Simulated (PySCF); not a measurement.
# BeGa: changing the method

Starting from one script, swap the method and compare what comes out for BeGa.

The runs use PySCF 2.14.0; each script names its method and basis.

1 further run of the same task is left out (it didn't finish).

## (1) The starting structure

BeGa: 2 atoms, charge 0, spin multiplicity 2.

Bond lengths: Be1–Ga2 2.165 Å.

## (2) The base run

Contents of input.py:

```python
from pyscf import gto, scf
from pyscf.geomopt.geometric_solver import optimize

mol = gto.M(
    atom='Be 0 0 0; Ga 0 0 2.165',
    basis='def2-svpd',
    charge=0,
    spin=1,
    verbose=4,
)
mf = scf.UHF(mol)
mf.kernel()
mol_eq = optimize(mf, maxsteps=30)
print('optimised geometry (angstrom)')
print(mol_eq.tostring('raw'))
print('orbital energies (hartree):', [e[max(0, n-3):n+3].round(4) for e, n in zip(mf.mo_energy, mol.nelec)])
```

Launch:

```sh
$ OMP_NUM_THREADS=1 python input.py
```

Output:

```text
PySCF version 2.14.0

[INPUT] verbose = 4
[INPUT] num. atoms = 2
[INPUT] num. electrons = 35
[INPUT] charge = 0
[INPUT] spin (= nelec alpha-beta = 2S) = 1
[INPUT] symmetry False subgroup None
[INPUT] Mole.unit = angstrom
[INPUT] Symbol           X                Y                Z      unit          X                Y                Z       unit  Magmom
[INPUT]  1 Be     0.000000000000   0.000000000000   0.000000000000 AA    0.000000000000   0.000000000000   0.000000000000 Bohr   0.0
[INPUT]  2 Ga     0.000000000000   0.000000000000   2.165000000000 AA    0.000000000000   0.000000000000   4.091257059683 Bohr   0.0

nuclear repulsion = 30.3085330965727
number of shells = 20
number of NR pGTOs = 102
number of NR cGTOs = 50
basis = def2-svpd
ecp = {}

******** <class 'pyscf.scf.uhf.UHF'> ********
method = UHF
initial guess = minao
damping factor = 0
level_shift factor = 0
DIIS = <class 'pyscf.scf.diis.CDIIS'>
diis_start_cycle = 1
diis_space = 8
diis_damp = 0
SCF conv_tol = 1e-09
SCF conv_tol_grad = None
SCF max_cycles = 50
direct_scf = True
direct_scf_tol = 1e-13
number electrons alpha = 18  beta = 17
Set gradient conv threshold to 3.16228e-05
init E= -1937.1506742642

[... the frontier-level lines of each cycle are left out ...]

cycle= 1 E= -1937.4931907785  delta_E= -0.343  |g|= 0.107  |ddm|= 0.985
cycle= 2 E= -1937.51017251628  delta_E= -0.017  |g|= 0.0708  |ddm|= 0.332
cycle= 3 E= -1937.51273254454  delta_E= -0.00256  |g|= 0.021  |ddm|= 0.114
cycle= 4 E= -1937.51399346553  delta_E= -0.00126  |g|= 0.00812  |ddm|= 0.106
cycle= 5 E= -1937.51435055901  delta_E= -0.000357  |g|= 0.0044  |ddm|= 0.0564
cycle= 6 E= -1937.51451838411  delta_E= -0.000168  |g|= 0.00326  |ddm|= 0.0317
cycle= 7 E= -1937.51466173804  delta_E= -0.000143  |g|= 0.0026  |ddm|= 0.0371
cycle= 8 E= -1937.51472271515  delta_E= -6.1e-05  |g|= 0.00281  |ddm|= 0.0157
cycle= 9 E= -1937.51465361207  delta_E= 6.91e-05  |g|= 0.00188  |ddm|= 0.0214
cycle= 10 E= -1937.5146400384  delta_E= 1.36e-05  |g|= 0.000663  |ddm|= 0.0281
cycle= 11 E= -1937.51464203457  delta_E= -2e-06  |g|= 0.000274  |ddm|= 0.00853
cycle= 12 E= -1937.51464241462  delta_E= -3.8e-07  |g|= 0.000122  |ddm|= 0.00238
cycle= 13 E= -1937.51464246129  delta_E= -4.67e-08  |g|= 5.15e-05  |ddm|= 0.000796
cycle= 14 E= -1937.51464247183  delta_E= -1.05e-08  |g|= 1.28e-05  |ddm|= 0.000544
cycle= 15 E= -1937.5146424723  delta_E= -4.72e-10  |g|= 4.15e-06  |ddm|= 0.000152
Extra cycle  E= -1937.51464247235  delta_E= -4.82e-11  |g|= 2.61e-06  |ddm|= 1.84e-05
converged SCF energy = -1937.51464247235  <S^2> = 0.75916748  2S+1 = 2.0091466
Create scanner for <class 'pyscf.grad.uhf.Gradients'>
Create scanner for <class 'pyscf.scf.uhf.UHF'>
input.py

Current date and time:

#|     Arguments passed to driver run_optimizer():      |#
logIni                    <dir>
maxiter                   30
----------------------------------------------------------
Custom engine selected.
Bonds will be generated from interatomic distances less than 1.20 times sum of covalent radii
6 internal coordinates being used (instead of 6 Cartesians)
Internal coordinate system (atoms numbered from 1):
Distance 1-2
Translation-X 1-2
Translation-Y 1-2
Translation-Z 1-2
Rotation-A 1-2
Rotation-B 1-2
Rotation-C 1-2
> ===== Optimization Info: ====
> Job type: Energy minimization
> Maximum number of optimization cycles: 30
> Initial / maximum trust radius (Angstrom): 0.100 / 0.300
> Convergence Criteria:
> Will converge when all 5 criteria are reached:
>  |Delta-E| < 1.00e-06
>  RMS-Grad  < 3.00e-04
>  Max-Grad  < 4.50e-04
>  RMS-Disp  < 1.20e-03
>  Max-Disp  < 1.80e-03
> === End Optimization Info ===

Geometry optimization cycle 1
Cartesian coordinates (Angstrom)
 Atom        New coordinates             dX        dY        dZ
  Be   0.000000   0.000000   0.000000    0.000000  0.000000  0.000000
  Ga   0.000000   0.000000   2.165000    0.000000  0.000000  0.000000

WARN: Mole.unit (angstrom) is changed to Bohr

New geometry
   1 Be     0.000000000000   0.000000000000   0.000000000000 AA    0.000000000000   0.000000000000   0.000000000000 Bohr
   2 Ga     0.000000000000   0.000000000000   2.165000000000 AA    0.000000000000   0.000000000000   4.091257059683 Bohr

******** <class 'pyscf.scf.hf.UHF_Scanner'> ********
method = UHF_Scanner
initial guess = minao
damping factor = 0
level_shift factor = 0
DIIS = <class 'pyscf.scf.diis.CDIIS'>
diis_start_cycle = 1
diis_space = 8
diis_damp = 0
SCF conv_tol = 1e-09
SCF conv_tol_grad = None
SCF max_cycles = 50
direct_scf = True
direct_scf_tol = 1e-13
number electrons alpha = 18  beta = 17
Set gradient conv threshold to 3.16228e-05
init E= -1937.51464247235
cycle= 1 E= -1937.51464247237  delta_E= -1.93e-11  |g|= 1.81e-06  |ddm|= 1.03e-05
Extra cycle  E= -1937.51464247238  delta_E= -1.16e-11  |g|= 1.4e-06  |ddm|= 6.88e-06
converged SCF energy = -1937.51464247238  <S^2> = 0.75916837  2S+1 = 2.0091474

******** <class 'pyscf.grad.rhf.Gradients_Scanner'> for <class 'pyscf.scf.hf.UHF_Scanner'> ********
unit = Eh/Bohr
--------------- UHF_Scanner gradients ---------------
         x                y                z
0 Be     0.0000000000     0.0000000000     0.0391465005
1 Ga    -0.0000000000    -0.0000000000    -0.0391465005
----------------------------------------------
cycle 1: E = -1937.51464247  dE = -1937.51  norm(grad) = 0.0553615
Step    0 : Gradient = 3.915e-02/3.915e-02 (rms/max) Energy = -1937.5146424724
Hessian Eigenvalues: 5.00000e-02 5.00000e-02 5.00000e-02 ... 5.00000e-02 5.00000e-02 1.02241e-01

Geometry optimization cycle 2
Cartesian coordinates (Angstrom)
 Atom        New coordinates             dX        dY        dZ
  Be  -0.000000  -0.000000  -0.101307   -0.000000 -0.000000 -0.101307
  Ga   0.000000   0.000000   2.266307    0.000000  0.000000  0.101307
New geometry
   1 Be    -0.000000000000  -0.000000000000  -0.101306582387 AA   -0.000000000000  -0.000000000000  -0.191441695328 Bohr
   2 Ga     0.000000000000   0.000000000000   2.266306582387 AA    0.000000000000   0.000000000000   4.282698755010 Bohr

******** <class 'pyscf.scf.hf.UHF_Scanner'> ********
method = UHF_Scanner
initial guess = minao
damping factor = 0
level_shift factor = 0
DIIS = <class 'pyscf.scf.diis.CDIIS'>
diis_start_cycle = 1
diis_space = 8
diis_damp = 0
SCF conv_tol = 1e-09
SCF conv_tol_grad = None
SCF max_cycles = 50
direct_scf = True
direct_scf_tol = 1e-13
number electrons alpha = 18  beta = 17
Set gradient conv threshold to 3.16228e-05
init E= -1937.50682903787
cycle= 1 E= -1937.52326222694  delta_E= -0.0164  |g|= 0.0135  |ddm|= 0.119
cycle= 2 E= -1937.52364534088  delta_E= -0.000383  |g|= 0.00567  |ddm|= 0.0367
cycle= 3 E= -1937.52376422702  delta_E= -0.000119  |g|= 0.00409  |ddm|= 0.0214
cycle= 4 E= -1937.52386912386  delta_E= -0.000105  |g|= 0.00347  |ddm|= 0.0196
cycle= 5 E= -1937.52397227577  delta_E= -0.000103  |g|= 0.00298  |ddm|= 0.0217
cycle= 6 E= -1937.52407411979  delta_E= -0.000102  |g|= 0.00305  |ddm|= 0.0221
cycle= 7 E= -1937.52405430109  delta_E= 1.98e-05  |g|= 0.00294  |ddm|= 0.00413
cycle= 8 E= -1937.52400183499  delta_E= 5.25e-05  |g|= 0.00147  |ddm|= 0.0375
cycle= 9 E= -1937.52400911857  delta_E= -7.28e-06  |g|= 0.000285  |ddm|= 0.0302
cycle= 10 E= -1937.52400965291  delta_E= -5.34e-07  |g|= 0.000107  |ddm|= 0.00384
cycle= 11 E= -1937.52400969924  delta_E= -4.63e-08  |g|= 3.95e-05  |ddm|= 0.000995
cycle= 12 E= -1937.5240097081  delta_E= -8.86e-09  |g|= 1.73e-05  |ddm|= 0.000366
cycle= 13 E= -1937.52400970967  delta_E= -1.57e-09  |g|= 5.71e-06  |ddm|= 0.000137
cycle= 14 E= -1937.52400970982  delta_E= -1.48e-10  |g|= 1.96e-06  |ddm|= 4.69e-05
Extra cycle  E= -1937.52400970983  delta_E= -8.64e-12  |g|= 1.17e-06  |ddm|= 8.87e-06
converged SCF energy = -1937.52400970983  <S^2> = 0.75879664  2S+1 = 2.0087774

******** <class 'pyscf.grad.rhf.Gradients_Scanner'> for <class 'pyscf.scf.hf.UHF_Scanner'> ********
unit = Eh/Bohr
--------------- UHF_Scanner gradients ---------------
         x                y                z
0 Be     0.0000000000     0.0000000000     0.0134557659
1 Ga    -0.0000000000    -0.0000000000    -0.0134557659
----------------------------------------------
cycle 2: E = -1937.52400971  dE = -0.00936724  norm(grad) = 0.0190293
Step    1 : Displace = 1.013e-01/1.013e-01 (rms/max) Trust = 1.000e-01 (=) Grad = 1.346e-02/1.346e-02 (rms/max) E (change) = -1937.5240097098 (-9.367e-03) Quality = 1.250
Hessian Eigenvalues: 5.00000e-02 5.00000e-02 5.00000e-02 ... 5.00000e-02 5.00000e-02 6.70981e-02

Geometry optimization cycle 3
Cartesian coordinates (Angstrom)
 Atom        New coordinates             dX        dY        dZ
  Be  -0.000000  -0.000000  -0.154367   -0.000000 -0.000000 -0.053060
  Ga   0.000000   0.000000   2.319367    0.000000  0.000000  0.053060
New geometry
   1 Be    -0.000000000000  -0.000000000000  -0.154366865442 AA   -0.000000000000  -0.000000000000  -0.291711098394 Bohr
   2 Ga     0.000000000000   0.000000000000   2.319366865437 AA    0.000000000000   0.000000000000   4.382968158068 Bohr

******** <class 'pyscf.scf.hf.UHF_Scanner'> ********
method = UHF_Scanner
initial guess = minao
damping factor = 0
level_shift factor = 0
DIIS = <class 'pyscf.scf.diis.CDIIS'>
diis_start_cycle = 1
diis_space = 8
diis_damp = 0
SCF conv_tol = 1e-09
SCF conv_tol_grad = None
SCF max_cycles = 50
direct_scf = True
direct_scf_tol = 1e-13
number electrons alpha = 18  beta = 17
Set gradient conv threshold to 3.16228e-05
init E= -1937.51649377371
cycle= 1 E= -1937.52576149  delta_E= -0.00927  |g|= 0.00662  |ddm|= 0.0516
cycle= 2 E= -1937.52587750429  delta_E= -0.000116  |g|= 0.00332  |ddm|= 0.0191
cycle= 3 E= -1937.52592532605  delta_E= -4.78e-05  |g|= 0.00256  |ddm|= 0.0126
cycle= 4 E= -1937.52597492279  delta_E= -4.96e-05  |g|= 0.00218  |ddm|= 0.0141
cycle= 5 E= -1937.52602499499  delta_E= -5.01e-05  |g|= 0.00185  |ddm|= 0.0169
cycle= 6 E= -1937.52606503949  delta_E= -4e-05  |g|= 0.00192  |ddm|= 0.0142
cycle= 7 E= -1937.52604986615  delta_E= 1.52e-05  |g|= 0.00173  |ddm|= 0.00537
cycle= 8 E= -1937.52602419271  delta_E= 2.57e-05  |g|= 0.000632  |ddm|= 0.0273
cycle= 9 E= -1937.52602437108  delta_E= -1.78e-07  |g|= 0.00014  |ddm|= 0.0118
cycle= 10 E= -1937.52602445445  delta_E= -8.34e-08  |g|= 6.37e-05  |ddm|= 0.00121
cycle= 11 E= -1937.52602447497  delta_E= -2.05e-08  |g|= 2.33e-05  |ddm|= 0.000601
cycle= 12 E= -1937.52602447805  delta_E= -3.08e-09  |g|= 1.03e-05  |ddm|= 0.000187
cycle= 13 E= -1937.52602447865  delta_E= -5.96e-10  |g|= 2.56e-06  |ddm|= 9.82e-05
Extra cycle  E= -1937.52602447867  delta_E= -1.59e-11  |g|= 1.51e-06  |ddm|= 1.23e-05
converged SCF energy = -1937.52602447867  <S^2> = 0.76027206  2S+1 = 2.0102458

******** <class 'pyscf.grad.rhf.Gradients_Scanner'> for <class 'pyscf.scf.hf.UHF_Scanner'> ********
unit = Eh/Bohr
--------------- UHF_Scanner gradients ---------------
         x                y                z
0 Be     0.0000000000     0.0000000000     0.0072443328
1 Ga    -0.0000000000    -0.0000000000    -0.0072443328
----------------------------------------------
cycle 3: E = -1937.52602448  dE = -0.00201477  norm(grad) = 0.010245
Step    2 : Displace = 5.306e-02/5.306e-02 (rms/max) Trust = 1.414e-01 (+) Grad = 7.244e-03/7.244e-03 (rms/max) E (change) = -1937.5260244787 (-2.015e-03) Quality = 1.493
Hessian Eigenvalues: 3.09737e-02 5.00000e-02 5.00000e-02 ... 5.00000e-02 5.00000e-02 5.00000e-02

Geometry optimization cycle 4
Cartesian coordinates (Angstrom)
 Atom        New coordinates             dX        dY        dZ
  Be  -0.000000  -0.000000  -0.216251   -0.000000 -0.000000 -0.061884
  Ga   0.000000   0.000000   2.381251    0.000000  0.000000  0.061884
New geometry
   1 Be    -0.000000000000  -0.000000000000  -0.216250547910 AA   -0.000000000000  -0.000000000000  -0.408654309837 Bohr
   2 Ga     0.000000000000   0.000000000000   2.381250547902 AA    0.000000000000   0.000000000000   4.499911369506 Bohr

******** <class 'pyscf.scf.hf.UHF_Scanner'> ********
method = UHF_Scanner
initial guess = minao
damping factor = 0
level_shift factor = 0
DIIS = <class 'pyscf.scf.diis.CDIIS'>
diis_start_cycle = 1
diis_space = 8
diis_damp = 0
SCF conv_tol = 1e-09
SCF conv_tol_grad = None
SCF max_cycles = 50
direct_scf = True
direct_scf_tol = 1e-13
number electrons alpha = 18  beta = 17
Set gradient conv threshold to 3.16228e-05
init E= -1937.51769889183
cycle= 1 E= -1937.52689205115  delta_E= -0.00919  |g|= 0.00707  |ddm|= 0.0547
cycle= 2 E= -1937.52704245599  delta_E= -0.00015  |g|= 0.00384  |ddm|= 0.0213
cycle= 3 E= -1937.52711023701  delta_E= -6.78e-05  |g|= 0.00295  |ddm|= 0.0145
cycle= 4 E= -1937.52717943716  delta_E= -6.92e-05  |g|= 0.00239  |ddm|= 0.0172
[...]
dm|= 0.000366
cycle= 6 E= -1937.52862622417  delta_E= -5.52e-08  |g|= 8.95e-05  |ddm|= 0.000332
cycle= 7 E= -1937.52862619811  delta_E= 2.61e-08  |g|= 8.86e-05  |ddm|= 0.000153
cycle= 8 E= -1937.52862605276  delta_E= 1.45e-07  |g|= 7.88e-05  |ddm|= 0.000965
cycle= 9 E= -1937.52862582016  delta_E= 2.33e-07  |g|= 2.96e-05  |ddm|= 0.00296
cycle= 10 E= -1937.52862579739  delta_E= 2.28e-08  |g|= 4.43e-06  |ddm|= 0.00128
cycle= 11 E= -1937.52862579741  delta_E= -1.73e-11  |g|= 1.22e-06  |ddm|= 6.88e-05
Extra cycle  E= -1937.52862579742  delta_E= -6.37e-12  |g|= 6.57e-07  |ddm|= 6.65e-06
converged SCF energy = -1937.52862579742  <S^2> = 0.76503005  2S+1 = 2.014974

******** <class 'pyscf.grad.rhf.Gradients_Scanner'> for <class 'pyscf.scf.hf.UHF_Scanner'> ********
unit = Eh/Bohr
--------------- UHF_Scanner gradients ---------------
         x                y                z
0 Be    -0.0000000000    -0.0000000000     0.0000037997
1 Ga     0.0000000000     0.0000000000    -0.0000037997
----------------------------------------------
cycle 12: E = -1937.5286258  dE = -1.34048e-06  norm(grad) = 5.37363e-06
Step   11 : Displace = 3.488e-02/3.488e-02 (rms/max) Trust = 3.000e-01 (=) Grad = 3.800e-06/3.800e-06 (rms/max) E (change) = -1937.5286257974 (-1.340e-06) Quality = 1.202
Hessian Eigenvalues: 9.95518e-05 5.00000e-02 5.00000e-02 ... 5.00000e-02 5.00000e-02 5.00000e-02

Geometry optimization cycle 13
Cartesian coordinates (Angstrom)
 Atom        New coordinates             dX        dY        dZ
  Be  -0.000000  -0.000000  -0.930447    0.000000  0.000000 -0.010099
  Ga   0.000000   0.000000   3.095447   -0.000000 -0.000000  0.010099
New geometry
   1 Be    -0.000000000008  -0.000000000010  -0.930446682634 AA   -0.000000000016  -0.000000000020  -1.758289403688 Bohr
   2 Ga     0.000000000008   0.000000000010   3.095446682593 AA    0.000000000016   0.000000000020   5.849546463294 Bohr

******** <class 'pyscf.scf.hf.UHF_Scanner'> ********
method = UHF_Scanner
initial guess = minao
damping factor = 0
level_shift factor = 0
DIIS = <class 'pyscf.scf.diis.CDIIS'>
diis_start_cycle = 1
diis_space = 8
diis_damp = 0
SCF conv_tol = 1e-09
SCF conv_tol_grad = None
SCF max_cycles = 50
direct_scf = True
direct_scf_tol = 1e-13
number electrons alpha = 18  beta = 17
Set gradient conv threshold to 3.16228e-05
init E= -1937.52846902885
cycle= 1 E= -1937.52862580963  delta_E= -0.000157  |g|= 0.000141  |ddm|= 0.0029
cycle= 2 E= -1937.52862587838  delta_E= -6.87e-08  |g|= 6.25e-05  |ddm|= 0.000465
cycle= 3 E= -1937.52862589724  delta_E= -1.89e-08  |g|= 3.47e-05  |ddm|= 0.000265
cycle= 4 E= -1937.52862590138  delta_E= -4.14e-09  |g|= 2.61e-05  |ddm|= 8.83e-05
cycle= 5 E= -1937.52862590557  delta_E= -4.2e-09  |g|= 2.44e-05  |ddm|= 9.6e-05
cycle= 6 E= -1937.52862590939  delta_E= -3.82e-09  |g|= 2.45e-05  |ddm|= 8.34e-05
cycle= 7 E= -1937.528625906  delta_E= 3.4e-09  |g|= 2.41e-05  |ddm|= 7.32e-05
cycle= 8 E= -1937.52862589443  delta_E= 1.16e-08  |g|= 2.11e-05  |ddm|= 0.000288
cycle= 9 E= -1937.52862587866  delta_E= 1.58e-08  |g|= 7.91e-06  |ddm|= 0.000777
cycle= 10 E= -1937.52862587715  delta_E= 1.51e-09  |g|= 1.19e-06  |ddm|= 0.000334
cycle= 11 E= -1937.52862587715  delta_E= -6.82e-13  |g|= 3.29e-07  |ddm|= 1.88e-05
Extra cycle  E= -1937.52862587715  delta_E= -2.05e-12  |g|= 1.77e-07  |ddm|= 1.79e-06
converged SCF energy = -1937.52862587715  <S^2> = 0.76488178  2S+1 = 2.0148268

******** <class 'pyscf.grad.rhf.Gradients_Scanner'> for <class 'pyscf.scf.hf.UHF_Scanner'> ********
unit = Eh/Bohr
--------------- UHF_Scanner gradients ---------------
         x                y                z
0 Be    -0.0000000000    -0.0000000000     0.0000004112
1 Ga     0.0000000000     0.0000000000    -0.0000004112
----------------------------------------------
cycle 13: E = -1937.52862588  dE = -7.97365e-08  norm(grad) = 5.81583e-07
Step   12 : Displace = 1.010e-02/1.010e-02 (rms/max) Trust = 3.000e-01 (=) Grad = 4.112e-07/4.112e-07 (rms/max) E (change) = -1937.5286258772 (-7.974e-08) Quality = 1.100
Hessian Eigenvalues: 8.87774e-05 5.00000e-02 5.00000e-02 ... 5.00000e-02 5.00000e-02 5.00000e-02

Geometry optimization cycle 14
Cartesian coordinates (Angstrom)
 Atom        New coordinates             dX        dY        dZ
  Be  -0.000000  -0.000000  -0.931672    0.000000  0.000000 -0.001226
  Ga   0.000000   0.000000   3.096672   -0.000000 -0.000000  0.001226
New geometry
   1 Be    -0.000000000008  -0.000000000010  -0.931672328755 AA   -0.000000000015  -0.000000000019  -1.760605539183 Bohr
   2 Ga     0.000000000008   0.000000000010   3.096672328714 AA    0.000000000015   0.000000000019   5.851862598789 Bohr

******** <class 'pyscf.scf.hf.UHF_Scanner'> ********
method = UHF_Scanner
initial guess = minao
damping factor = 0
level_shift factor = 0
DIIS = <class 'pyscf.scf.diis.CDIIS'>
diis_start_cycle = 1
diis_space = 8
diis_damp = 0
SCF conv_tol = 1e-09
SCF conv_tol_grad = None
SCF max_cycles = 50
direct_scf = True
direct_scf_tol = 1e-13
number electrons alpha = 18  beta = 17
Set gradient conv threshold to 3.16228e-05
init E= -1937.52860686219
cycle= 1 E= -1937.52862587717  delta_E= -1.9e-05  |g|= 1.69e-05  |ddm|= 0.000348
cycle= 2 E= -1937.52862587815  delta_E= -9.82e-10  |g|= 7.45e-06  |ddm|= 5.55e-05
Extra cycle  E= -1937.52862587837  delta_E= -2.21e-10  |g|= 4.4e-06  |ddm|= 2.32e-05
converged SCF energy = -1937.52862587837  <S^2> = 0.76488415  2S+1 = 2.0148292

******** <class 'pyscf.grad.rhf.Gradients_Scanner'> for <class 'pyscf.scf.hf.UHF_Scanner'> ********
unit = Eh/Bohr
--------------- UHF_Scanner gradients ---------------
         x                y                z
0 Be    -0.0000000000    -0.0000000000    -0.0000001037
1 Ga     0.0000000000     0.0000000000     0.0000001037
----------------------------------------------
cycle 14: E = -1937.52862588  dE = -1.221e-09  norm(grad) = 1.46657e-07
Step   13 : Displace = 1.226e-03/1.226e-03 (rms/max) Trust = 3.000e-01 (=) Grad = 1.037e-07/1.037e-07 (rms/max) E (change) = -1937.5286258784 (-1.221e-09) Quality = 1.282
Hessian Eigenvalues: 8.87774e-05 5.00000e-02 5.00000e-02 ... 5.00000e-02 5.00000e-02 5.00000e-02

Geometry optimization cycle 15
Cartesian coordinates (Angstrom)
 Atom        New coordinates             dX        dY        dZ
  Be  -0.000000  -0.000000  -0.931363    0.000000  0.000000  0.000309
  Ga   0.000000   0.000000   3.096363   -0.000000 -0.000000 -0.000309
New geometry
   1 Be    -0.000000000008  -0.000000000010  -0.931363258567 AA   -0.000000000015  -0.000000000019  -1.760021481175 Bohr
   2 Ga     0.000000000008   0.000000000010   3.096363258527 AA    0.000000000015   0.000000000019   5.851278540781 Bohr

******** <class 'pyscf.scf.hf.UHF_Scanner'> ********
method = UHF_Scanner
initial guess = minao
damping factor = 0
level_shift factor = 0
DIIS = <class 'pyscf.scf.diis.CDIIS'>
diis_start_cycle = 1
diis_space = 8
diis_damp = 0
SCF conv_tol = 1e-09
SCF conv_tol_grad = None
SCF max_cycles = 50
direct_scf = True
direct_scf_tol = 1e-13
number electrons alpha = 18  beta = 17
Set gradient conv threshold to 3.16228e-05
init E= -1937.52863067952
cycle= 1 E= -1937.52862587824  delta_E= 4.8e-06  |g|= 4.04e-06  |ddm|= 8.59e-05
cycle= 2 E= -1937.52862587829  delta_E= -4.93e-11  |g|= 2.6e-06  |ddm|= 1.28e-05
Extra cycle  E= -1937.52862587832  delta_E= -2.5e-11  |g|= 2.32e-06  |ddm|= 6.54e-06
converged SCF energy = -1937.52862587832  <S^2> = 0.76488613  2S+1 = 2.0148311

******** <class 'pyscf.grad.rhf.Gradients_Scanner'> for <class 'pyscf.scf.hf.UHF_Scanner'> ********
unit = Eh/Bohr
--------------- UHF_Scanner gradients ---------------
         x                y                z
0 Be    -0.0000000000    -0.0000000000     0.0000002458
1 Ga     0.0000000000     0.0000000000    -0.0000002458
----------------------------------------------
cycle 15: E = -1937.52862588  dE = 5.63887e-11  norm(grad) = 3.47657e-07
Step   14 : Displace = 3.091e-04/3.091e-04 (rms/max) Trust = 3.000e-01 (=) Grad = 2.458e-07/2.458e-07 (rms/max) E (change) = -1937.5286258783 (+5.639e-11) Quality = -0.931
Hessian Eigenvalues: 8.87774e-05 5.00000e-02 5.00000e-02 ... 5.00000e-02 5.00000e-02 5.00000e-02
Converged! =D

    #| If this code has benefited your research, please support us by citing: |#
    #| Wang, L.-P.; Song, C.C. (2016) "Geometry optimization made simple with |#
    #| translation and rotation coordinates", J. Chem, Phys. 144, 214108.     |#
    #|                                     |#
optimised geometry (angstrom)
Be         -0.00000000       -0.00000000       -0.93136326
Ga          0.00000000        0.00000000        3.09636326
orbital energies (hartree): [array([-0.521 , -0.2802, -0.2326, -0.007 , -0.0036,  0.0644]), array([-1.1879, -0.4697, -0.2586, -0.0014,  0.0022,  0.0236])]
```

It took 26 s on 1 thread of Arm Neoverse N1, shared host; peak memory 0.14 GiB.

In short: at the starting geometry E(SCF) = -1937.514642 Eh, 15 cycles, ⟨S²⟩ = 0.759, optimised bond 4.028 Å in 15 steps (a long, weak bond or none); the optimisation lowers the energy by 0.381 eV.

Step by step:

```
step  energy from step 1 (hartree)
   1                      0.000000
   2                     -0.009367
   3                     -0.011382
   4                     -0.012586
   5                     -0.013147
   6                     -0.013459
   7                     -0.013638
   8                     -0.013766
   9                     -0.013886
  10                     -0.013972
  11                     -0.013982
  12                     -0.013983
  13                     -0.013983
  14                     -0.013983
  15                     -0.013983
```

The bond:

```
   bond  before (Å)  after (Å)  change (Å)
Be1–Ga2       2.165      4.028      +1.863
```

[end of part 1 of 2]
